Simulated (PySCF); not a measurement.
**CCSDT/STO-3G run of [SiCl3]+ (SMILES Cl[Si+](Cl)Cl)**

What is the energy change on altering one bond length of [SiCl3]+ at CCSDT/STO-3G? Input form: a Python script.

The calculation is run with PySCF 2.14.0.

8 further runs of the same task are left out: 1 that didn't finish, 7 set aside as unsound or not needed.

### 1 Starting point

The species is [SiCl3]+ (4 atoms), meant as a singlet with charge +1. As SMILES, `Cl[Si+](Cl)Cl`. The shape is that of a PBE0-D4/def2-TZVP optimisation.

Bond lengths: Cl1–Si2 1.947 Å, Si2–Cl3 1.947 Å, Si2–Cl4 1.947 Å. Angles: Cl1–Si2–Cl3 120.0°, Cl1–Si2–Cl4 120.0°, Cl3–Si2–Cl4 120.0°.

### 2 A single-point energy at CCSDT/STO-3G

input.py

```python
# Cl[Si+](Cl)Cl
from pyscf import gto, cc

mol = gto.M(
    atom=[
    ('Cl', (-1.556000, -0.622300, 0.990900)),
    ('Si', (-0.000000, -0.000100, -0.000100)),
    ('Cl', (1.772000, -0.669600, 0.449500)),
    ('Cl', (-0.216000, 1.292000, -1.440300)),
],
    max_memory=1860,
    spin=0,
    charge=1,
    basis='sto-3g',
    verbose=3,
)

mf = mol.RHF()
mf.conv_tol = 1e-10
mf.kernel()
if not mf.converged:
    mf = mf.newton().run(mf.mo_coeff, mf.mo_occ)

mycc = cc.CCSDT(mf, frozen=20)
mycc.kernel()
etot = mycc.e_tot
print('E = %.10f Eh' % etot)
```

Run with:

```sh
$ OMP_NUM_THREADS=1 python input.py
```

Output:

```text
converged SCF energy = -1649.18468491683
_make_eris_incore_RCCSDT

WARN: A large `blksize` is being used, which may cause large memory consumption
      for storing contraction intermediates. If memory is sufficient, consider using
      `pyscf.cc.rccsdt_highm.RCCSDT` instead.

RCCSDT converged
E(RCCSDT) = -1649.263851887329   E_corr = -0.07916697050404112
E_corr(same-spin) = -0.0163497173495219
E_corr(oppo-spin) = -0.0628172531545192
E = -1649.2638518873 Eh
```

Wall time 2.1 s (1 thread of Arm Neoverse V1, shared host); peak memory 0.12 GiB.

### 3 The distorted shape at the same level

run.py

```python
from pyscf import gto, cc

mol = gto.M(
    atom='''
Cl  -1.448003  -1.268333   1.710982
Si   0.107997  -0.646133   0.719982
Cl   1.879997  -1.315633   1.169582
Cl  -0.216000   1.292000  -1.440300
''',
    basis='sto-3g',
    spin=0,
    verbose=3,
    charge=1,
    max_memory=1860,
)

myscf = mol.RHF()
myscf.conv_tol = 1e-10
myscf.kernel()
if not myscf.converged:
    myscf = myscf.newton().run(myscf.mo_coeff, myscf.mo_occ)

mycc = cc.CCSDT(myscf, frozen=20)
mycc.kernel()
e_final = mycc.e_tot
print('E = %.10f Eh' % e_final)
```

Run with:

```sh
$ OMP_NUM_THREADS=1 python run.py
```

Output:

```text
converged SCF energy = -1649.04883849236
_make_eris_incore_RCCSDT

WARN: A large `blksize` is being used, which may cause large memory consumption
      for storing contraction intermediates. If memory is sufficient, consider using
      `pyscf.cc.rccsdt_highm.RCCSDT` instead.

RCCSDT converged
E(RCCSDT) = -1649.179283149915   E_corr = -0.130444657555732
E_corr(same-spin) = -0.0145256286506927
E_corr(oppo-spin) = -0.115919028905039
E = -1649.1792831499 Eh
```

Run time: 2.6 s. Hardware: 1 thread of Arm Neoverse V1, shared host; peak memory 0.12 GiB.

### 4 Summary of results

Level: CCSDT/STO-3G, 20 core orbitals frozen.

```
                                                           quantity           value
                                          first shape: total energy  -1649.26385 Eh
                   first shape: HOMO energy (Hartree–Fock orbitals)       -18.76 eV
                   first shape: LUMO energy (Hartree–Fock orbitals)        -4.43 eV
                 first shape: HOMO–LUMO gap (Hartree–Fock orbitals)        14.33 eV
          first shape: correlation energy (20 core orbitals frozen)       -79.2 mEh
                                         first shape: T1 diagnostic           0.013
                                      distorted shape: total energy  -1649.17928 Eh
               distorted shape: HOMO energy (Hartree–Fock orbitals)       -15.81 eV
               distorted shape: LUMO energy (Hartree–Fock orbitals)        -7.28 eV
             distorted shape: HOMO–LUMO gap (Hartree–Fock orbitals)         8.52 eV
      distorted shape: correlation energy (20 core orbitals frozen)      -130.4 mEh
                                     distorted shape: T1 diagnostic           0.016
energy change with the Si2–Cl4 bond stretched from 1.947 to 2.920 Å        2.301 eV
```

In words: With the Si2–Cl4 bond stretched from 1.947 to 2.920 Å the energy rises by 2.30 eV (53 kcal/mol). The first shape isn't relaxed at this level, so the change isn't measured from a minimum. The minimal basis adds a large error of its own. Mulliken charges (first shape) of the mean-field density run from -0.08 on Cl1 to +1.24 on Si2.
